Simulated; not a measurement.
# Sc2GaAs3: a trial structure relaxed, part 3 of 3

Aim: relax a trial structure of Sc2GaAs3 and see where it ends.

DFT PBE, scalar-relativistic, plane waves, PAW. Earlier steps stand in the parts before.

## (5) Changing settings: ecutwfc 18.4 Ry

File input.yaml:

```yaml
crystal:
  lattice:
    - [6.0974776932, 0.0, 0.0]
    - [-3.0487388466, 5.2805705813, 0.0]
    - [0.0, 0.0, 4.0910958116]
  atoms:
    - { symbol: Sc, position: [0.3333333333, 0.6666666667, 0.0] }
    - { symbol: Sc, position: [0.6666666667, 0.3333333333, 0.0] }
    - { symbol: Ga, position: [0.0, 0.0, 0.0] }
    - { symbol: As, position: [0.5, 0.0, 0.5] }
    - { symbol: As, position: [0.5, 0.5, 0.5] }
    - { symbol: As, position: [0.0, 0.5, 0.5] }
basis:
  ecutwfc: "18.4 Ry"
kpoints:
  mp_grid: { grid: [6, 6, 8] }
hamiltonian:
  xc: pbe
scf:
  occupations: { method: gaussian, width: 0.1 }
output:
  forces: true
  eigenvalues: true
  stress: true
```

Launch:

```
dft run input.yaml --threads 1 --pin off --max-ram 2560MiB --backend cpu --events-out ev --progress --plain --runs-dir out
```

The program printed, cut to the lines that bear on the results:

```text
Warning: basis.ecutwfc = 250.34475346308957 eV is below the records' recommended 420 eV, and the density's cutoff is lower with it unless basis.ecutrho_ratio is high enough to keep the records' density cutoff: compare with a run at a higher cutoff
Warning: RAYON_NUM_THREADS=1 ignored (pool sized by the plan → 1); use --threads N
[...]
Pseudopotentials: kind: paw
Pseudopotential: Sc, paw, valence charge 11, recommended cutoff 420 eV (normal), Sc.paw
Pseudopotential: Ga, paw, valence charge 13, recommended cutoff 420 eV (normal), Ga.paw
[...]
--- Forces (eV/Å), atoms counted from 1 ---
  atom   1  Sc     0.00000000     0.00000000     0.00000000
  atom   2  Sc    -0.00000000    -0.00000000     0.00000000
  atom   3  Ga    -0.00000000     0.00000000     0.00000000
  atom   4  As     0.00000000    -0.00000000     0.00000000
  atom   5  As     0.00000000     0.00000000     0.00000000
  atom   6  As    -0.00000000     0.00000000     0.00000000
[...]
--- Stress (GPa, compression-positive) ---
        0.644223       0.000000       0.000000
       -0.000000       0.644223       0.000000
        0.000000       0.000000       0.797989
  P = ⅓ Tr σ = 0.6955 GPa (6.955 kbar)
--- Band table (eV; the first three rows and the last of 35) ---
[...]
```

Run time: 14 s. Hardware: 1 thread of Intel Xeon at 2.50GHz (Skylake/Cascade Lake), shared host; peak memory 0.42 GiB.

| run | ending | energy change | pressure (GPa) | gap (eV) | force (eV/Å) | cycles | time |
| --- | --- | --- | --- | --- | --- | --- | --- |
| step 4 | converged | 0 | 0.0 | 0.00 | 0.00 | - | 4.4 min |
| variant | converged | +639.0 meV/atom | 0.7 | 0.00 | 0.00 | 9 | 14 s |

Changing the cutoff moves the energy by +639.0 meV/atom, and the pressure goes from 0.0 to 0.7 GPa. The lower cutoff gives the higher energy: the smaller basis describes the state less well. The log warns that the cutoff is under what these potentials recommend, so the shift is basis error. These settings are too coarse to quote as the system's properties.

## (6) Second relaxation, mesh chosen anew

File input.yaml:

```yaml
crystal:
  lattice:
    - [6.0974776932, 0.0, 0.0]
    - [-3.0487388466, 5.2805705813, 0.0]
    - [0.0, 0.0, 4.0910958116]
  atoms:
    - { symbol: Sc, position: [0.3333333333, 0.6666666667, 0.0] }
    - { symbol: Sc, position: [0.6666666667, 0.3333333333, 0.0] }
    - { symbol: Ga, position: [0.0, 0.0, 0.0] }
    - { symbol: As, position: [0.5, 0.0, 0.5] }
    - { symbol: As, position: [0.5, 0.5, 0.5] }
    - { symbol: As, position: [0.0, 0.5, 0.5] }
basis:
  ecutwfc: 420
kpoints:
  mp_grid: { grid: [6, 6, 10] }
hamiltonian:
  xc: pbe
scf:
  occupations: { method: gaussian, width: 0.1 }
output:
  forces: true
  stress: true
  eigenvalues: true
relax:
  adjacent_minimum: "off"
  f_tol: 0.01
  max_steps: 80
  cell: { stress_tol: 0.05 }
```

Launch:

```
dft run input.yaml --threads 1 --pin off --max-ram 2560MiB --backend cpu --events-out ev --progress --plain --runs-dir out
```

The program printed:

```text
Warning: RAYON_NUM_THREADS=1 ignored (pool sized by the plan → 1); use --threads N
[... 10 set-up lines as earlier in the session ...]
Crystal: 6 atoms, lattice volume = 131.726 Å³
Basis set: ecut = 420 eV, 2551 PW (Γ), exchange–correlation on 90×90×60 points (8 copies of the dense FFT grid, shifted against one another)
Bands: 48, of which v1, the nominal top of the filled ones, is band 40 counted from 1 (39 counted from 0)
[... 2 set-up lines as earlier in the session ...]
k-points: 42 of 360
[... 10 set-up lines as earlier in the session ...]
SCF iter   1: F=—  HF=-22626.690538 eV  |F-HF|=—  |Δ(HF+E_count)|=         —  Δρ=4.06e-3  dr2=5.14e-2  ethr=1.77e-3  ⟨swp⟩=5.8  Hψ=7351  notcnv=0
preconditioner: auto → Kerker (q_TF=auto, 2.511 Å⁻¹)  [metal: Δε(μ)=0.043 eV  Ē_g=9.557 eV  σ=0.100 eV  W_gap=0.23  n_scr=32 (ndim 8)  ℏωp=18.9 eV  f_vac=0.006  D(μ)=0.83/eV (n_scr^D=0)]
SCF iter   2: F=—  HF=-22626.682738 eV  |F-HF|=—  |Δ(HF+E_count)|=   7.80e-3  Δρ=2.31e-3  dr2=2.17e-2  ethr=6.43e-5  ⟨swp⟩=1.0  Hψ=2352  notcnv=0  defer=1
SCF iter   3: F=—  HF=-22626.678395 eV  |F-HF|=—  |Δ(HF+E_count)|=   4.34e-3  Δρ=8.47e-4  dr2=3.05e-3  ethr=2.71e-5  ⟨swp⟩=2.0  Hψ=2640  notcnv=0  defer=1
SCF iter   4: F=—  HF=-22626.677519 eV  |F-HF|=—  |Δ(HF+E_count)|=   8.76e-4  Δρ=4.08e-4  dr2=5.84e-4  ethr=3.81e-6  ⟨swp⟩=2.0  Hψ=2636  notcnv=0  defer=1
SCF iter   5: F=—  HF=-22626.677336 eV  |F-HF|=—  |Δ(HF+E_count)|=   1.83e-4  Δρ=1.87e-4  dr2=7.80e-5  ethr=7.30e-7  ⟨swp⟩=2.0  Hψ=2634  notcnv=0  defer=1
SCF iter   6: F=—  HF=-22626.677338 eV  |F-HF|=—  |Δ(HF+E_count)|=   2.56e-6  Δρ=7.36e-5  dr2=1.23e-5  ethr=9.75e-8  ⟨swp⟩=2.0  Hψ=2737  notcnv=0  defer=2
SCF iter   7: F=—  HF=-22626.677342 eV  |F-HF|=—  |Δ(HF+E_count)|=   3.67e-6  Δρ=3.15e-5  dr2=2.16e-6  ethr=1.54e-8  ⟨swp⟩=2.0  Hψ=3514  notcnv=0  defer=2
SCF iter   8: F=—  HF=-22626.677343 eV  |F-HF|=—  |Δ(HF+E_count)|=   1.52e-6  Δρ=9.60e-6  dr2=1.26e-7  ethr=2.70e-9  ⟨swp⟩=2.0  Hψ=3525  notcnv=0  defer=2
SCF iter   9: F=-22626.677343 eV  HF=-22626.677343 eV  |F-HF|=2.26e-9  |Δ(HF+E_count)|=   4.82e-8  Δρ=1.98e-6  dr2=4.62e-9  ethr=1.25e-10  ⟨swp⟩=8.5  Hψ=8176  notcnv=0
SCF 1 converged in 9 iterations: F = -22626.677343 eV  dr2 = 4.62e-9
relax step   1: F+E_penalty+E_count = -22626.67734342 eV  Δ(F+E_penalty+E_count) = +0.000e0 eV  max|allowed force component| = 2.313e-18 eV/Å  Δτ_max = 0.0000 Å  P = +0.011 GPa  Ω = 131.726 Å³  (9 SCF iters, dr2 threshold 1.00e-7 eV, accepted)
Crystal: 6 atoms, lattice volume = 131.822 Å³
[... 2 set-up lines as earlier in the session ...]
iter 1 solved again at ethr=8.09e-8 eV; its pass at ethr=3.10e-3 eV (dr2=6.47e-5 eV) is discarded
SCF iter   1: F=—  HF=-22626.677474 eV  |F-HF|=—  |Δ(HF+E_count)|=         —  Δρ=1.55e-4  dr2=6.46e-5  ethr=8.09e-8  ⟨swp⟩=2.4  Hψ=8275  notcnv=0
preconditioner: auto → Kerker (q_TF=auto, 2.510 Å⁻¹)  [metal: Δε(μ)=0.046 eV  Ē_g=9.660 eV  σ=0.100 eV  W_gap=0.25  n_scr=32 (ndim 8)  ℏωp=18.9 eV  f_vac=0.007  D(μ)=0.83/eV (n_scr^D=0)]
SCF iter   2: F=—  HF=-22626.677454 eV  |F-HF|=—  |Δ(HF+E_count)|=   2.04e-5  Δρ=8.57e-5  dr2=1.97e-5  ethr=8.07e-8  ⟨swp⟩=2.0  Hψ=2198  notcnv=0
SCF iter   3: F=—  HF=-22626.677449 eV  |F-HF|=—  |Δ(HF+E_count)|=   4.96e-6  Δρ=3.06e-5  dr2=3.26e-6  ethr=2.46e-8  ⟨swp⟩=2.8  Hψ=3411  notcnv=0
SCF iter   4: F=—  HF=-22626.677446 eV  |F-HF|=—  |Δ(HF+E_count)|=   3.41e-6  Δρ=1.25e-5  dr2=3.06e-7  ethr=4.07e-9  ⟨swp⟩=2.0  Hψ=3576  notcnv=0
SCF iter   5: F=—  HF=-22626.677446 eV  |F-HF|=—  |Δ(HF+E_count)|=   4.61e-8  Δρ=6.24e-6  dr2=7.33e-8  ethr=3.83e-10  ⟨swp⟩=2.0  Hψ=3597  notcnv=0
SCF iter   6: F=-22626.677446 eV  HF=-22626.677446 eV  |F-HF|=1.23e-8  |Δ(HF+E_count)|=   1.11e-8  Δρ=2.55e-6  dr2=1.69e-8  ethr=2.17e-11  ⟨swp⟩=2.5  Hψ=6617  notcnv=0
SCF 2 converged in 6 iterations: F = -22626.677446 eV  dr2 = 1.69e-8
relax step   2: F+E_penalty+E_count = -22626.67744565 eV  Δ(F+E_penalty+E_count) = -1.022e-4 eV  max|allowed force component| = 2.409e-18 eV/Å  Δτ_max = 0.0000 Å  P = +0.023 GPa  Ω = 131.822 Å³  energy of the carried Pulay correction = -1.593e-5 eV  (6 SCF iters, dr2 threshold 1.73e-8 eV, accepted)
[... 1 set-up line as earlier in the session ...]
iter 1 solved again at ethr=4.37e-9 eV; its pass at ethr=3.10e-3 eV (dr2=3.50e-6 eV) is discarded
SCF iter   1: F=—  HF=-22626.677469 eV  |F-HF|=—  |Δ(HF+E_count)|=         —  Δρ=2.70e-6  dr2=1.70e-8  ethr=4.37e-9  ⟨swp⟩=3.3  Hψ=13322  notcnv=0
preconditioner: auto → Kerker (q_TF=auto, 2.510 Å⁻¹)  [metal: Δε(μ)=0.045 eV  Ē_g=9.659 eV  σ=0.100 eV  W_gap=0.25  n_scr=32 (ndim 8)  ℏωp=18.9 eV  f_vac=0.007  D(μ)=0.83/eV (n_scr^D=0)]
SCF iter   2: F=—  HF=-22626.677457 eV  |F-HF|=—  |Δ(HF+E_count)|=   1.21e-5  Δρ=1.77e-6  dr2=1.05e-8  ethr=2.12e-11  ⟨swp⟩=2.0  Hψ=3331  notcnv=0
SCF iter   3: F=—  HF=-22626.677457 eV  |F-HF|=—  |Δ(HF+E_count)|=  6.37e-10  Δρ=1.25e-6  dr2=6.56e-9  ethr=1.31e-11  ⟨swp⟩=2.0  Hψ=2252  notcnv=0
SCF iter   4: F=—  HF=-22626.677457 eV  |F-HF|=—  |Δ(HF+E_count)|=  9.09e-10  Δρ=3.85e-7  dr2=2.71e-10  ethr=8.20e-12  ⟨swp⟩=2.0  Hψ=2521  notcnv=0
SCF iter   5: F=-22626.677457 eV  HF=-22626.677457 eV  |F-HF|=1.46e-11  |Δ(HF+E_count)|=  6.55e-11  Δρ=1.58e-7  dr2=2.61e-11  ethr=1.00e-12  ⟨swp⟩=3.0  Hψ=7601  notcnv=0
SCF 3 converged in 5 iterations: F = -22626.677457 eV  dr2 = 2.61e-11
relax step   3: F+E_penalty+E_count = -22626.67745651 eV  Δ(F+E_penalty+E_count) = -1.087e-5 eV  max|allowed force component| = 2.409e-18 eV/Å  Δτ_max = 0.0000 Å  P = +0.023 GPa  Ω = 131.822 Å³  stress off target by 3.90e-2 GPa  SCF on the basis re-selected at this cell (its energy is not comparable with the rows above)  (5 SCF iters)
basis re-selected at this cell: Δ(F+E_penalty+E_count) = -1.087e-5 eV, ΔP = -0.000 GPa vs the last step (what re-selecting the basis moved, of the pressure what is left beyond the Pulay correction that the steps carried, after the strain that the cell walked since its last selection, with what the two solves' SCF thresholds leave and, on support functions, any second-order correction that the steps lacked; it is no measure of the basis error at this ecutwfc). This SCF's stress stands 3.90e-2 GPa from its target on what of the cell is left free (relax.cell.stress_tol is 5.00e-2 GPa) and its largest allowed force component is 2.41e-18 eV/Å (relax.f_tol is 1.00e-2 eV/Å): within both
SCF converged after 5 iterations
Free energy (F): -22626.677457 eV
Harris-Foulkes:  -22626.677457 eV  (|F-HF|=1.46e-11)
Internal energy: -22626.673320 eV  (E = F + TS)
E sigma→0 (E₀):  -22626.675388 eV
Entropy (-TS):   -0.004137 eV (-0.689 meV/atom)
Fermi energy:    10.094974 eV
--- Per-component energies (eV) ---
  E_band       = -1073.738735
  E_kinetic    = 949.293441
  E_local      = -8997.487346  (includes V_loc(G=0)·N_el)
  E_nonlocal   = -1426.614361
  E_hartree    = 4447.888658
  E_xc         = -518.449269
  E_vxc        = -557.655564  (∫ρ·V_xc dr)
  E_paw        = -9399.273008  (= ΣΔE_a)
  E_vpaw       = 62.947685  (= ΣTr[D̂ρ^β])
  E_aug_tail   = -0.000095  (compensation charges beyond the density's cutoff)
  E_ewald      = -7682.031340
  E_smearing   = -0.004137  (= −TS)
  E_closure    = 0.000000  (closes the sum)
  Σ components = -22626.677457   (vs F -22626.677457, Δ=0.00e0)
--- Forces (eV/Å), atoms counted from 1 ---
  atom   1  Sc     0.00000000     0.00000000    -0.00000000
  atom   2  Sc    -0.00000000     0.00000000     0.00000000
  atom   3  Ga     0.00000000    -0.00000000     0.00000000
  atom   4  As    -0.00000000    -0.00000000     0.00000000
  atom   5  As    -0.00000000     0.00000000     0.00000000
  atom   6  As     0.00000000    -0.00000000     0.00000000
  max |Σ_I F_I| component: 5.78e-19 eV/Å
--- Stress (GPa, compression-positive) ---
        0.039024       0.000000       0.000000
        0.000000       0.039024       0.000000
        0.000000       0.000000      -0.007986
  P = ⅓ Tr σ = 0.0234 GPa (0.234 kbar)
--- Band table (eV; the first three rows and the last of 42) ---
  k-point 0: bands = ["-39.5806", "-39.5677", "-25.6752", "-25.6694", "-25.6694", "-25.6574", "-25.6574", "-25.6390", "-25.5802", "-25.5730", "-25.5730", "-25.5678", "-25.5626", "-25.5626", "-25.5363", "-25.5227", "-25.5227", "-18.2930", "-18.2930", "-18.2615", "-18.2214", "-18.2133", "-18.2133", "-5.0251", "-4.9940", "-4.9940", "-4.9536", "-4.9536", "-2.7616", "0.2016", "0.2016", "3.7283", "4.6047", "5.8377", "5.8377", "7.7664", "7.7664", "7.7693", "10.1378", "11.0916", "11.0916", "11.3920", "11.3920", "11.4696", "11.4696", "12.2151", "13.3193", "13.9586"]
  k-point 1: bands = ["-39.5805", "-39.5676", "-25.6754", "-25.6694", "-25.6694", "-25.6574", "-25.6574", "-25.6390", "-25.5795", "-25.5731", "-25.5731", "-25.5678", "-25.5627", "-25.5627", "-25.5363", "-25.5225", "-25.5225", "-18.2925", "-18.2925", "-18.2660", "-18.2265", "-18.2124", "-18.2124", "-5.0238", "-4.9946", "-4.9946", "-4.9535", "-4.9535", "-2.6991", "0.1976", "0.1976", "3.8188", "4.5665", "5.8785", "5.8785", "7.4993", "7.7024", "7.7024", "10.3456", "10.5008", "10.5008", "11.5695", "11.5695", "12.0346", "12.0346", "12.2481", "13.2774", "13.2891"]
  k-point 2: bands = ["-39.5800", "-39.5674", "-25.6759", "-25.6693", "-25.6693", "-25.6573", "-25.6573", "-25.6390", "-25.5775", "-25.5733", "-25.5733", "-25.5679", "-25.5631", "-25.5631", "-25.5361", "-25.5220", "-25.5220", "-18.2913", "-18.2913", "-18.2778", "-18.2397", "-18.2102", "-18.2102", "-5.0203", "-4.9960", "-4.9960", "-4.9531", "-4.9531", "-2.5269", "0.1871", "0.1871", "4.0705", "4.3965", "5.9898", "5.9898", "7.0814", "7.5486", "7.5486", "9.9214", "9.9214", "10.7231", "11.8261", "11.8261", "12.2511", "12.3378", "12.4648", "12.4648", "13.0838"]
  k-point 41: bands = ["-39.5727", "-39.5727", "-25.6682", "-25.6682", "-25.6669", "-25.6588", "-25.6528", "-25.6528", "-25.5724", "-25.5714", "-25.5714", "-25.5676", "-25.5676", "-25.5654", "-25.5286", "-25.5286", "-25.5215", "-18.2955", "-18.2912", "-18.2912", "-18.2465", "-18.2465", "-18.1971", "-5.0107", "-5.0013", "-5.0013", "-4.9524", "-4.9524", "-1.1421", "-1.1421", "-0.0182", "4.6818", "5.5746", "5.5746", "6.6305", "6.6305", "7.1153", "7.4689", "8.9130", "10.3168", "10.3168", "10.6143", "10.6143", "11.5573", "11.5573", "12.1165", "12.2268", "12.6293"]
--- Relaxed structure (2 steps of the walk, 2 accepted, 1 SCFs on fresh bases) ---
  F+E_penalty+E_count = -22626.67745651 eV   max|allowed force component| = 2.409e-18 eV/Å   (the final SCF, on the basis selected at the relaxed cell)
  cell:  # Å, volume = 131.8224 Å³
    - [6.103190980323478, 0.0, 0.0]
    - [-3.051595490161739, 5.285518433108184, 0.0]
    - [0.0, 0.0, 4.086434562100893]
  atoms:
    - { symbol: Sc, position: [0.33333333333333337, 0.6666666666666669, 0.0] }
    - { symbol: Sc, position: [0.666666666666667, 0.33333333333333337, 0.0] }
    - { symbol: Ga, position: [1.8791259773513874e-36, -1.89958357199503e-37, 0.0] }
    - { symbol: As, position: [0.5000000000000001, 9.497917859975152e-37, 0.5000000000000001] }
    - { symbol: As, position: [0.5, 0.5, 0.5000000000000001] }
    - { symbol: As, position: [-5.551115123125783e-17, 0.5, 0.5000000000000001] }
```

Run time: 93 s. Hardware: 1 thread of Intel Xeon at 2.50GHz (Skylake/Cascade Lake), shared host; peak memory 0.57 GiB.

Relaxation path:

```
step  energy from step 1 (eV/cell)  largest force component (eV/Å)  pressure (GPa)  volume (Å³)
   1                        0.0000                          0.0000            0.01       131.73
   2                       -0.0001                          0.0000            0.02       131.82
   3                       -0.0001                          0.0000            0.02       131.82
```

Step 1 is the start. Step 3 repeats the geometry before it on a plane-wave basis chosen anew for that cell, so its energy need not be comparable with the rows above.

|  | before | after | change |
| --- | --- | --- | --- |
| a (Å) | 6.097 | 6.103 | +0.1 % |
| b (Å) | 6.097 | 6.103 | +0.1 % |
| c (Å) | 4.091 | 4.086 | -0.1 % |
| volume (Å³/atom) | 21.95 | 21.97 | +0.1 % |
| shortest distance (Å) | 2.699 | 2.698 | 0.0 % |
| space group (0.01 Å) | P6/mmm | P6/mmm | same |

The run keeps the 24 symmetry operations of the start, so it could not have lowered the symmetry.

## (7) Outcome

This closing draws on all 3 parts.

```
                              quantity                                                                       value
symmetry at the end (tolerance 0.05 Å)                                                space group P6/mmm (No. 191)
                     conventional cell  a = 6.103 Å, b = 6.103 Å, c = 4.086 Å, α = 90.00°, β = 90.00°, γ = 120.00°
                                volume                                                               21.97 Å³/atom
              energy over the elements                                                               -0.60 eV/atom
                       gap on the mesh                                                                none (metal)
```

The space group P6/mmm (No. 191) is kept, at nearly the size of the first guess. It lies below the elements, which doesn't yet make it stable: competing phases were not computed in this session. No finished test with a distortion of lower symmetry is shown, so the end may be a saddle point. Other magnetic orders were not searched.
